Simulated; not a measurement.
# Li3Cr: a trial structure relaxed, part 2 of 3

Aim: relax Li3Cr from this start, BiF3 (D0_3) type (Fm-3m, No. 225), and see where it ends.

DFT PBE, scalar-relativistic, plane waves, PAW.

**4. The relaxation**

input.yaml

```yaml
crystal:
  lattice:
    - [0.0, 3.3217201103, 3.3217201103]
    - [3.3217201103, 0.0, 3.3217201103]
    - [3.3217201103, 3.3217201103, 0.0]
  atoms:
    - { symbol: Li, position: [0.5, 0.5, 0.5] }
    - { symbol: Li, position: [0.25, 0.25, 0.25] }
    - { symbol: Li, position: [0.75, 0.75, 0.75] }
    - { symbol: Cr, position: [0.0, 0.0, 0.0], spin: 4.45 }
basis:
  ecutwfc: 420
kpoints:
  mp_grid: { grid: [12, 12, 12] }
hamiltonian:
  xc: pbe
scf:
  occupations: { method: gaussian, width: 0.1 }
output:
  forces: true
  stress: true
  eigenvalues: true
  populations: true
  write_density: true
  write_potential: true
  elf: true
  volumetric_format: npy
magnetization:
  spin_polarized: true
relax:
  adjacent_minimum: "off"
  f_tol: 0.01
  max_steps: 80
  cell: { stress_tol: 0.05 }
```

On the command line:

```
> dft run input.yaml --threads 1 --pin off --max-ram 2560MiB --backend cpu --events-out ev --progress --plain --runs-dir out
```

What it wrote:

```text
Warning: RAYON_NUM_THREADS=1 ignored (pool sized by the plan → 1); use --threads N
Engine: dft, aarch64-unknown-linux-gnu
Pseudopotentials: kind: paw
Pseudopotential: Li, paw, valence charge 3, recommended cutoff 420 eV (normal), Li.paw
Pseudopotential: Cr, paw, valence charge 14, recommended cutoff 420 eV (normal), Cr.paw
Functional definition: PBE
  parameter kappa = 0.804
  parameter beta = 0.06672455060314922
  exchange = pbe_x(kappa = kappa, mu = beta*pi^2/3)
  correlation = pbe_c(beta = beta)
Crystal: 4 atoms, lattice volume = 73.303 Å³
Basis set: ecut = 420 eV, 1459 PW (Γ), exchange–correlation on 64×64×64 points (8 copies of the dense FFT grid, shifted against one another)
Bands: 18, of which v1, the nominal top of the filled ones, is band 12 counted from 1 (11 counted from 0)
Symmetry: 48 space group operations
Space group: Fm-3m (ITA 225), of the structure as read, at distance tolerance 4.2e-5 Å
Magnetic group: BNS 225.116 (UNI 1618), of the structure as read, at distance tolerance 4.2e-5 Å
k-points: 72 of 1728
Non-local potential: Li, projectors of the file, l = 0: 3, l = 1: 2, l = 2: 1
Non-local potential: Cr, projectors of the file, l = 0: 3, l = 1: 2, l = 2: 3, l = 3: 1
PAW form: soft (Blöchl's): semilocal exchange-correlation on the pseudo side does not see the compensation charge
PAW one-centre angular grid: Li, 110 points (default); XC on 64 Gauss nodes
PAW one-centre angular grid: Cr, 590 points (default); XC on 64 Gauss nodes
Initial density: superposition of atomic densities (chi_scale 0.1, normalization cell, long waves kept (reshape's long-wave potential 0.00 eV rms))
Starting moments: Σ|m| = 4.45 μB on 1 of 4 sites
Initial wavefunctions: pseudopotential atomic-orbital guess
Functional: x = pbe(κ = 0.804, μ = 0.2195149727645171), c = pbe(β = 0.06672455060314922)
SCF iter   1: F=—  HF=-3990.459901 eV  |F-HF|=—  |Δ(HF+E_count)|=         —  Δρ=5.14e-2 (↑5.14e-2 ↓1.91e-2)  dr2=5.60e0  dr2_m=1.90e-1  M=4.428 μB ∫|m|=4.431 μB  β_m=0.30  ethr=3.10e-3  ⟨swp⟩=3.4  Hψ=10074  notcnv=0
Mixer restart at iter 1: flushing history
preconditioner: auto → Kerker (q_TF=auto, 2.249 Å⁻¹)  [metal: Δε(μ)=0.013 eV  Ē_g=4.472 eV  σ=0.100 eV  W_gap=0.07  n_scr=14 (ndim 8)  ℏωp=13.0 eV  f_vac=0.000  D(μ)=2.45/eV (n_scr^D=14)]
spin=Collinear: Kerker preconditioning applied to the charge; magnetization (m = ρ↑ − ρ↓) channel mixes plain (no charge-response kernel on spin).
SCF iter   2: F=—  HF=-3990.348685 eV  |F-HF|=—  |Δ(HF+E_count)|=   1.11e-1  Δρ=1.49e-2 (↑1.31e-2 ↓1.49e-2)  dr2=1.25e0  dr2_m=4.89e-3  M=4.575 μB ∫|m|=4.579 μB  β_m=0.37  ethr=3.10e-3  ⟨swp⟩=2.2  Hψ=5620  notcnv=0  defer=167
SCF iter   3: F=—  HF=-3990.202016 eV  |F-HF|=—  |Δ(HF+E_count)|=   1.47e-1  Δρ=1.07e-2 (↑1.07e-2 ↓9.74e-3)  dr2=2.27e-1  dr2_m=3.76e-2  M=4.649 μB ∫|m|=4.660 μB  β_m=0.69  ethr=3.10e-3  ⟨swp⟩=2.2  Hψ=4180  notcnv=0  defer=164
SCF iter   4: F=—  HF=-3990.135601 eV  |F-HF|=—  |Δ(HF+E_count)|=         —  Δρ=9.56e-3 (↑9.56e-3 ↓1.38e-3)  dr2=6.19e-2  dr2_m=1.66e-2  M=4.741 μB ∫|m|=4.774 μB  β_m=0.69  ethr=9.86e-4  ⟨swp⟩=2.1  Hψ=4103  notcnv=0  defer=164
Mixer restart at iter 4: flushing history
SCF iter   5: F=—  HF=-3990.157034 eV  |F-HF|=—  |Δ(HF+E_count)|=   2.14e-2  Δρ=3.31e-3 (↑3.31e-3 ↓8.66e-4)  dr2=4.24e-3  dr2_m=1.84e-3  M=4.698 μB ∫|m|=4.736 μB  β_m=0.61  ethr=2.69e-4  ⟨swp⟩=2.0  Hψ=4929  notcnv=0  defer=164
SCF iter   6: F=—  HF=-3990.151833 eV  |F-HF|=—  |Δ(HF+E_count)|=   5.20e-3  Δρ=1.67e-3 (↑1.67e-3 ↓4.39e-4)  dr2=3.59e-3  dr2_m=3.46e-4  M=4.711 μB ∫|m|=4.753 μB  β_m=0.69  ethr=1.84e-5  ⟨swp⟩=2.0  Hψ=4961  notcnv=0  defer=164
SCF iter   7: F=—  HF=-3990.152349 eV  |F-HF|=—  |Δ(HF+E_count)|=   5.17e-4  Δρ=2.92e-4 (↑2.92e-4 ↓1.87e-4)  dr2=4.43e-5  dr2_m=1.96e-5  M=4.700 μB ∫|m|=4.745 μB  β_m=0.84  ethr=1.56e-5  ⟨swp⟩=2.0  Hψ=3135  notcnv=0  defer=164
SCF iter   8: F=—  HF=-3990.152375 eV  |F-HF|=—  |Δ(HF+E_count)|=   2.54e-5  Δρ=8.65e-5 (↑8.65e-5 ↓7.20e-5)  dr2=8.50e-6  dr2_m=1.49e-6  M=4.698 μB ∫|m|=4.745 μB  β_m=0.92  ethr=1.93e-7  ⟨swp⟩=2.0  Hψ=3682  notcnv=0  defer=164
SCF iter   9: F=—  HF=-3990.152383 eV  |F-HF|=—  |Δ(HF+E_count)|=   8.44e-6  Δρ=1.42e-5 (↑1.42e-5 ↓1.38e-5)  dr2=5.08e-7  dr2_m=3.63e-8  M=4.697 μB ∫|m|=4.746 μB  β_m=0.96  ethr=3.70e-8  ⟨swp⟩=2.5  Hψ=3470  notcnv=0  defer=164
SCF iter  10: F=—  HF=-3990.152383 eV  |F-HF|=—  |Δ(HF+E_count)|=   2.21e-7  Δρ=6.13e-6 (↑6.13e-6 ↓1.64e-6)  dr2=3.33e-8  dr2_m=7.28e-9  M=4.697 μB ∫|m|=4.746 μB  β_m=0.98  ethr=2.21e-9  ⟨swp⟩=2.0  Hψ=3256  notcnv=0  defer=164
iter 11 did not close the SCF: its close was put off until two iterations running show no level that it waits for move by more than its bar (scf_convergence_deferred on its scf_iter line)
SCF iter  11: F=-3990.152383 eV  HF=-3990.152383 eV  |F-HF|=3.97e-10  |Δ(HF+E_count)|=   8.94e-9  Δρ=3.93e-7 (↑3.78e-7 ↓3.93e-7)  dr2=7.99e-10  dr2_m=1.48e-11  M=4.697 μB ∫|m|=4.746 μB  β_m=0.99  ethr=1.45e-10  ⟨swp⟩=6.6  Hψ=12619  notcnv=0
iter 12 did not close the SCF: its close was put off until two iterations running show no level that it waits for move by more than its bar (scf_convergence_deferred on its scf_iter line)
SCF iter  12: F=-3990.152383 eV  HF=-3990.152383 eV  |F-HF|=3.58e-10  |Δ(HF+E_count)|=  2.00e-10  Δρ=6.13e-7 (↑6.13e-7 ↓1.04e-7)  dr2=3.94e-10  dr2_m=6.03e-11  M=4.697 μB ∫|m|=4.746 μB  β_m=1.00  ethr=3.48e-12  ⟨swp⟩=3.0  Hψ=10442  notcnv=0
SCF iter  13: F=-3990.152383 eV  HF=-3990.152383 eV  |F-HF|=9.09e-12  |Δ(HF+E_count)|=  6.18e-11  Δρ=1.07e-7 (↑1.07e-7 ↓2.23e-8)  dr2=1.21e-11  dr2_m=1.96e-12  M=4.697 μB ∫|m|=4.746 μB  ethr=1.71e-12  ⟨swp⟩=3.4  Hψ=9681  notcnv=0
SCF 1 converged in 13 iterations: F = -3990.152383 eV  dr2 = 1.21e-11
relax step   1: F+E_penalty+E_count = -3990.15238343 eV  Δ(F+E_penalty+E_count) = +0.000e0 eV  max|allowed force component| = 2.891e-18 eV/Å  Δτ_max = 0.0000 Å  P = +0.161 GPa  Ω = 73.303 Å³  (13 SCF iters, accepted)
Crystal: 4 atoms, lattice volume = 73.782 Å³
Initial density: handed on by an earlier stage of this run
Starting moments: Σ|m| = 4.45 μB on 1 of 4 sites; this step starts from the density that it was given
Initial wavefunctions: those handed on with the density
iter 1 solved again at ethr=9.27e-7 eV; its pass at ethr=3.10e-3 eV (dr2=2.13e-4 eV) is discarded
SCF iter   1: F=—  HF=-3990.152657 eV  |F-HF|=—  |Δ(HF+E_count)|=         —  Δρ=6.08e-4 (↑6.08e-4 ↓2.35e-4)  dr2=2.40e-4  dr2_m=1.13e-4  M=4.704 μB ∫|m|=4.753 μB  β_m=0.65  ethr=9.27e-7  ⟨swp⟩=2.0  Hψ=11910  notcnv=0
preconditioner: auto → none  [metal: Δε(μ)=0.016 eV  Ē_g=4.454 eV  σ=0.100 eV  W_gap=0.09  n_scr=8 (ndim 8)  ℏωp=13.0 eV  f_vac=0.000  D(μ)=1.72/eV (n_scr^D=14)]
SCF iter   2: F=—  HF=-3990.152639 eV  |F-HF|=—  |Δ(HF+E_count)|=   1.80e-5  Δρ=4.39e-4 (↑4.39e-4 ↓1.27e-4)  dr2=1.92e-4  dr2_m=1.76e-5  M=4.700 μB ∫|m|=4.750 μB  β_m=0.34  ethr=9.27e-7  ⟨swp⟩=2.0  Hψ=4251  notcnv=0
SCF iter   3: F=—  HF=-3990.152612 eV  |F-HF|=—  |Δ(HF+E_count)|=   2.67e-5  Δρ=1.03e-4 (↑9.91e-5 ↓1.03e-4)  dr2=2.74e-6  dr2_m=6.25e-6  M=4.702 μB ∫|m|=4.751 μB  β_m=0.49  ethr=8.37e-7  ⟨swp⟩=2.3  Hψ=3744  notcnv=0
SCF iter   4: F=—  HF=-3990.152614 eV  |F-HF|=—  |Δ(HF+E_count)|=   2.09e-6  Δρ=2.00e-5 (↑1.48e-5 ↓2.00e-5)  dr2=3.54e-7  dr2_m=1.51e-7  M=4.702 μB ∫|m|=4.751 μB  β_m=0.74  ethr=1.19e-8  ⟨swp⟩=2.0  Hψ=3742  notcnv=0
SCF iter   5: F=—  HF=-3990.152616 eV  |F-HF|=—  |Δ(HF+E_count)|=   1.63e-6  Δρ=3.10e-6 (↑3.10e-6 ↓2.25e-6)  dr2=3.11e-9  dr2_m=4.02e-9  M=4.702 μB ∫|m|=4.751 μB  β_m=0.87  ethr=1.54e-9  ⟨swp⟩=2.0  Hψ=3971  notcnv=0
SCF iter   6: F=—  HF=-3990.152616 eV  |F-HF|=—  |Δ(HF+E_count)|=   1.10e-7  Δρ=2.39e-6 (↑2.39e-6 ↓5.83e-7)  dr2=6.65e-9  dr2_m=1.03e-9  M=4.702 μB ∫|m|=4.751 μB  β_m=0.94  ethr=1.35e-11  ⟨swp⟩=2.4  Hψ=4137  notcnv=0
SCF iter   7: F=-3990.152616 eV  HF=-3990.152616 eV  |F-HF|=6.92e-10  |Δ(HF+E_count)|=   2.40e-8  Δρ=7.95e-7 (↑7.95e-7 ↓1.22e-7)  dr2=8.31e-10  dr2_m=8.71e-11  M=4.702 μB ∫|m|=4.751 μB  ethr=1.35e-11  ⟨swp⟩=4.0  Hψ=10530  notcnv=0
the search or the solves at the SCF's close seem to have found levels that the self-consistency loop had missed (the run counts 2). By its estimate they hold under 1e-12 electrons; where the run keeps them, the occupations were computed again with them
SCF 2 converged in 7 iterations: F = -3990.152616 eV  dr2 = 8.31e-10
relax step   2: F+E_penalty+E_count = -3990.15261577 eV  Δ(F+E_penalty+E_count) = -2.323e-4 eV  max|allowed force component| = 1.561e-17 eV/Å  Δτ_max = 0.0000 Å  P = +0.017 GPa  Ω = 73.782 Å³  energy of the carried Pulay correction = -3.362e-5 eV  (7 SCF iters, dr2 threshold 6.49e-8 eV, accepted)
Initial wavefunctions: pseudopotential atomic-orbital guess (no wavefunctions were taken with the density)
iter 1 solved again at ethr=2.64e-8 eV; its pass at ethr=3.10e-3 eV (dr2=6.07e-6 eV) is discarded
SCF iter   1: F=—  HF=-3990.152653 eV  |F-HF|=—  |Δ(HF+E_count)|=         —  Δρ=3.94e-6 (↑3.79e-6 ↓3.94e-6)  dr2=1.43e-8  dr2_m=2.47e-9  M=4.702 μB ∫|m|=4.751 μB  β_m=0.65  ethr=2.64e-8  ⟨swp⟩=3.0  Hψ=17200  notcnv=0
preconditioner: auto → none  [metal: Δε(μ)=0.018 eV  Ē_g=4.453 eV  σ=0.100 eV  W_gap=0.10  n_scr=8 (ndim 8)  ℏωp=13.0 eV  f_vac=0.000  D(μ)=1.72/eV (n_scr^D=14)]
SCF iter   2: F=—  HF=-3990.152650 eV  |F-HF|=—  |Δ(HF+E_count)|=   2.54e-6  Δρ=3.28e-6 (↑3.28e-6 ↓1.30e-6)  dr2=8.84e-9  dr2_m=2.17e-9  M=4.702 μB ∫|m|=4.751 μB  β_m=0.44  ethr=6.23e-11  ⟨swp⟩=2.3  Hψ=4087  notcnv=0
SCF iter   3: F=—  HF=-3990.152650 eV  |F-HF|=—  |Δ(HF+E_count)|=   4.77e-9  Δρ=1.21e-6 (↑8.38e-7 ↓1.21e-6)  dr2=6.07e-10  dr2_m=1.81e-10  M=4.702 μB ∫|m|=4.751 μB  β_m=0.49  ethr=3.84e-11  ⟨swp⟩=2.0  Hψ=3917  notcnv=0
SCF iter   4: F=—  HF=-3990.152650 eV  |F-HF|=—  |Δ(HF+E_count)|=   1.06e-9  Δρ=3.91e-7 (↑2.27e-7 ↓3.91e-7)  dr2=6.44e-11  dr2_m=3.41e-11  M=4.702 μB ∫|m|=4.751 μB  β_m=0.66  ethr=2.64e-12  ⟨swp⟩=2.0  Hψ=2813  notcnv=0
SCF iter   5: F=—  HF=-3990.152650 eV  |F-HF|=—  |Δ(HF+E_count)|=  9.60e-10  Δρ=2.23e-7 (↑2.23e-7 ↓8.24e-8)  dr2=6.16e-11  dr2_m=1.04e-11  M=4.702 μB ∫|m|=4.751 μB  β_m=0.83  ethr=1.00e-12  ⟨swp⟩=2.0  Hψ=3235  notcnv=0
SCF iter   6: F=—  HF=-3990.152650 eV  |F-HF|=—  |Δ(HF+E_count)|=  2.85e-10  Δρ=2.51e-8 (↑2.51e-8 ↓1.02e-8)  dr2=8.20e-13  dr2_m=1.49e-13  M=4.702 μB ∫|m|=4.751 μB  β_m=0.92  ethr=1.00e-12  ⟨swp⟩=2.0  Hψ=3233  notcnv=0
SCF iter   7: F=-3990.152650 eV  HF=-3990.152650 eV  |F-HF|=4.55e-13  |Δ(HF+E_count)|=  1.05e-11  Δρ=2.88e-8 (↑2.88e-8 ↓2.68e-9)  dr2=9.74e-13  dr2_m=1.31e-13  M=4.702 μB ∫|m|=4.751 μB  ethr=1.00e-12  ⟨swp⟩=3.1  Hψ=8095  notcnv=0
SCF 3 converged in 7 iterations: F = -3990.152650 eV  dr2 = 9.74e-13
relax step   3: F+E_penalty+E_count = -3990.15265010 eV  Δ(F+E_penalty+E_count) = -3.433e-5 eV  max|allowed force component| = 1.503e-17 eV/Å  Δτ_max = 0.0000 Å  P = +0.018 GPa  Ω = 73.782 Å³  stress off target by 1.82e-2 GPa  SCF on the basis re-selected at this cell (its energy is not comparable with the rows above)  (7 SCF iters)
basis re-selected at this cell: Δ(F+E_penalty+E_count) = -3.433e-5 eV, ΔP = +0.001 GPa vs the last step (what re-selecting the basis moved, of the pressure what is left beyond the Pulay correction that the steps carried, after the strain that the cell walked since its last selection, with what the two solves' SCF thresholds leave and, on support functions, any second-order correction that the steps lacked; it is no measure of the basis error at this ecutwfc). This SCF's stress stands 1.82e-2 GPa from its target on what of the cell is left free (relax.cell.stress_tol is 5.00e-2 GPa) and its largest allowed force component is 1.50e-17 eV/Å (relax.f_tol is 1.00e-2 eV/Å): within both
SCF converged after 7 iterations
Magnetization: 4.7020 μB (13.8510 up, 9.1490 down)
Absolute magnetization: 4.7510 μB (∫|ρ↑−ρ↓|, with the PAW one-centre terms)
Spin contamination: 0.1380 ħ² per cell (⟨S²⟩ above its minimum at these occupations)
Per-site moments (μB) at R_I (Å): [(-0.01625859637766692, 1.189216434021297), (0.04975015098825877, 1.189216434021297), (0.04975015098825862, 1.1892164340212967), (4.057801370219365, 1.1892164340212967)]
Free energy (F): -3990.152650 eV
Harris-Foulkes:  -3990.152650 eV  (|F-HF|=4.55e-13)
Internal energy: -3990.144049 eV  (E = F + TS)
E sigma→0 (E₀):  -3990.148350 eV
Entropy (-TS):   -0.008601 eV (-2.150 meV/atom)
Fermi energy:    3.754873 eV
--- Per-component energies (eV) ---
  E_band       = -595.826162
  E_kinetic    = 405.225326
  E_local      = -2608.859729  (includes V_loc(G=0)·N_el)
  E_nonlocal   = -12.079538
  E_hartree    = 1060.294466
  E_xc         = -167.086255
  E_vxc        = -213.186716  (∫ρ·V_xc dr)
  E_paw        = -1264.879844  (= ΣΔE_a)
  E_vpaw       = -287.514807  (= ΣTr[D̂ρ^β])
  E_aug_tail   = 0.000431  (compensation charges beyond the density's cutoff)
  E_ewald      = -1402.758906
  E_smearing   = -0.008601  (= −TS)
  E_closure    = 0.000000  (closes the sum)
  Σ components = -3990.152650   (vs F -3990.152650, Δ=0.00e0)
--- Forces (eV/Å), atoms counted from 1 ---
  atom   1  Li     0.00000000     0.00000000     0.00000000
  atom   2  Li    -0.00000000    -0.00000000    -0.00000000
  atom   3  Li     0.00000000     0.00000000     0.00000000
  atom   4  Cr    -0.00000000     0.00000000    -0.00000000
  max |Σ_I F_I| component: 4.63e-18 eV/Å
--- Stress (GPa, compression-positive) ---
        0.018179       0.000000       0.000000
        0.000000       0.018179       0.000000
       -0.000000      -0.000000       0.018179
  P = ⅓ Tr σ = 0.0182 GPa (0.182 kbar)
--- Band table (eV; the first three rows and the last of 144) ---
  k-point 0 ↑: bands = ["-68.7221", "-42.3409", "-42.2158", "-42.2109", "-40.1127", "-40.1127", "-40.1127", "-0.9566", "2.2285", "2.2285", "2.2285", "2.6417", "2.6417", "7.3455", "7.3455", "7.3455", "8.4787", "8.4787"]
  k-point 1 ↑: bands = ["-68.7221", "-42.3408", "-42.2158", "-42.2110", "-40.1127", "-40.1127", "-40.1127", "-0.8993", "2.2198", "2.2411", "2.2411", "2.6317", "2.6317", "6.5949", "7.1866", "7.1866", "8.7554", "8.7554"]
  k-point 2 ↑: bands = ["-68.7221", "-42.3405", "-42.2158", "-42.2113", "-40.1128", "-40.1128", "-40.1127", "-0.7289", "2.1940", "2.2700", "2.2700", "2.6124", "2.6124", "5.4931", "6.9154", "6.9154", "8.9079", "8.9079"]
  k-point 71 ↓: bands = ["-64.7231", "-42.3660", "-42.2103", "-42.2103", "-36.1606", "-36.1606", "-36.1606", "2.5832", "2.8646", "3.2001", "3.2001", "5.8895", "5.8895", "6.0138", "6.1907", "6.6924", "10.1161", "10.7345"]
--- Relaxed structure (2 steps of the walk, 2 accepted, 1 SCFs on fresh bases) ---
  F+E_penalty+E_count = -3990.15265010 eV   max|allowed force component| = 1.503e-17 eV/Å   (the final SCF, on the basis selected at the relaxed cell)
  cell:  # Å, volume = 73.7817 Å³
    - [-1.2738430082238973e-34, 3.3289426827002306, 3.3289426827002306]
    - [3.3289426827002306, -2.292917414803016e-34, 3.3289426827002306]
    - [3.3289426827002306, 3.3289426827002306, -3.8215290246716924e-34]
  atoms:
    - { symbol: Li, position: [0.5, 0.5, 0.5] }
    - { symbol: Li, position: [0.25, 0.25, 0.25] }
    - { symbol: Li, position: [0.75, 0.75, 0.75] }
    - { symbol: Cr, position: [5.695128364540265e-35, -6.108461624468788e-35, -3.736041954468087e-35] }
--- Löwdin populations: 4 sites ---
  site symbol       q [e]    m [muB]
     0     Li      2.8167    -0.0995
     1     Li      2.8639    -0.0218
     2     Li      2.8639    -0.0218
     3     Cr     14.1029     4.8036
  spilling = 0.015333 (of n_electrons = 23.000000)
```

It took 48 s on 1 thread of Arm Neoverse V1, shared host; peak memory 0.45 GiB.

Relaxation path:

| step | energy from step 1 (eV/cell) | largest force component (eV/Å) | pressure (GPa) | volume (Å³) |
| --- | --- | --- | --- | --- |
| 1 | 0.0000 | 0.0000 | 0.16 | 73.30 |
| 2 | -0.0002 | 0.0000 | 0.02 | 73.78 |
| 3 | -0.0003 | 0.0000 | 0.02 | 73.78 |

Step 1 is the start. Step 3 repeats the geometry before it on a plane-wave basis chosen anew for that cell, so its energy need not be comparable with the rows above.

Lengths and angles in the start's conventional setting:

|  | before | after | change |
| --- | --- | --- | --- |
| a (Å) | 6.643 | 6.658 | +0.2 % |
| b (Å) | 6.643 | 6.658 | +0.2 % |
| c (Å) | 6.643 | 6.658 | +0.2 % |
| volume (Å³/atom) | 18.33 | 18.45 | +0.7 % |
| shortest distance (Å) | 2.877 | 2.883 | +0.2 % |
| space group (0.01 Å) | Fm-3m | Fm-3m | same |

The run keeps the 48 symmetry operations of the start, so it could not have lowered the symmetry.

Site by site:

| atom | moment in the atom's sphere (μB) | Löwdin electrons |
| --- | --- | --- |
| Li1 | -0.02 | 2.82 |
| Li2 | 0.05 | 2.86 |
| Li3 | 0.05 | 2.86 |
| Cr4 | 4.06 | 14.10 |

The Löwdin counts miss 0.35 of the 23 electrons, which the atomic orbitals do not span, so they are no charges.

The maps below are laid out on this run's own conventional cell (a, b, c = 6.658, 6.658, 6.658 Å).

Density in a lattice plane of the grid's cell (edges 6.66 and 6.66 Å, at 0.000 of the third edge), which holds Li and Cr.

Values in e/Å³, 12 rows by 12 columns:
```
 5.18  1.27  0.16  0.08  0.06  0.09  0.75  0.09  0.06  0.08  0.16  1.27
 0.24  0.16  0.10  0.07  0.06  0.06  0.06  0.06  0.06  0.07  0.10  0.16
 0.09  0.08  0.07  0.07  0.07  0.08  0.09  0.08  0.07  0.07  0.07  0.08
 0.06  0.06  0.06  0.07  0.10  0.16  0.24  0.16  0.10  0.07  0.06  0.06
 0.75  0.09  0.06  0.08  0.16  1.27  5.18  1.27  0.16  0.08  0.06  0.09
 9.47  0.75  0.06  0.09  0.24  5.18 22.97  5.18  0.24  0.09  0.06  0.75
 0.75  0.09  0.06  0.08  0.16  1.27  5.18  1.27  0.16  0.08  0.06  0.09
 0.06  0.06  0.06  0.07  0.10  0.16  0.24  0.16  0.10  0.07  0.06  0.06
 0.09  0.08  0.07  0.07  0.07  0.08  0.09  0.08  0.07  0.07  0.07  0.08
 0.24  0.16  0.10  0.07  0.06  0.06  0.06  0.06  0.06  0.07  0.10  0.16
 5.18  1.27  0.16  0.08  0.06  0.09  0.75  0.09  0.06  0.08  0.16  1.27
22.97  5.18  0.24  0.09  0.06  0.75  9.47  0.75  0.06  0.09  0.24  5.18
```
Columns run along the first of these edges and rows up along the second, over one cell in 12 and 12 even steps from the bottom left corner. Atoms in the plane (fractional): Li at (0.00, 0.50), Li at (0.50, 0.00), Cr at (0.00, 0.00), Cr at (0.50, 0.50).

ELF in the same plane.

Ten even steps from '0' (0.03) to '9' (1.00):
```
875212442016971024421257
542123453100100135432124
111234554320002345543211
223345555544444555554332
444555555544444555555544
444555554332223345555544
002345543211111234554320
100135432124542123453100
961024421257875212442017
993024421368986312442039
971024421257875212442016
100135432124542123453100
002345543211111234554320
444555554332223345555544
444555555544444555555544
223345555544444555554332
111234554320002345543211
542123453100100135432124
875212442017961024421257
986312442039993024421368
```
Columns run along the first of these edges and rows up along the second, over one cell in 24 and 20 even steps from the bottom left corner. Atoms in the plane (fractional): Li at (0.00, 0.50), Li at (0.50, 0.00), Cr at (0.00, 0.00), Cr at (0.50, 0.50).

Both are smooth fields of the valence electrons: close to the nuclei they are not physical.

Spin density (up less down) in a lattice plane of the grid's cell (edges 6.66 and 6.66 Å, at 0.000 of the third edge), which holds Li and Cr.

Values in e/Å³, 12 rows by 12 columns:
```
 1.43  0.49  0.08  0.02  0.00  0.00  0.00  0.00  0.00  0.02  0.08  0.49
 0.13  0.08  0.03  0.01  0.00  0.00  0.00  0.00  0.00  0.01  0.03  0.08
 0.02  0.02  0.01  0.00  0.01  0.02  0.02  0.02  0.01  0.00  0.01  0.02
 0.00  0.00  0.00  0.01  0.03  0.08  0.13  0.08  0.03  0.01  0.00  0.00
 0.00  0.00  0.00  0.02  0.08  0.49  1.43  0.49  0.08  0.02  0.00  0.00
-0.01  0.00  0.00  0.02  0.13  1.43  6.17  1.43  0.13  0.02  0.00  0.00
 0.00  0.00  0.00  0.02  0.08  0.49  1.43  0.49  0.08  0.02  0.00  0.00
 0.00  0.00  0.00  0.01  0.03  0.08  0.13  0.08  0.03  0.01  0.00  0.00
 0.02  0.02  0.01  0.00  0.01  0.02  0.02  0.02  0.01  0.00  0.01  0.02
 0.13  0.08  0.03  0.01  0.00  0.00  0.00  0.00  0.00  0.01  0.03  0.08
 1.43  0.49  0.08  0.02  0.00  0.00  0.00  0.00  0.00  0.02  0.08  0.49
 6.17  1.43  0.13  0.02  0.00  0.00 -0.01  0.00  0.00  0.02  0.13  1.43
```
Columns run along the first of these edges and rows up along the second, over one cell in 12 and 12 even steps from the bottom left corner. Atoms in the plane (fractional): Li at (0.00, 0.50), Li at (0.50, 0.00), Cr at (0.00, 0.00), Cr at (0.50, 0.50).

Maxima of ELF outside the ion cores: 0.53 between the atoms, 1.8 Å from Li.

[end of part 2 of 3]
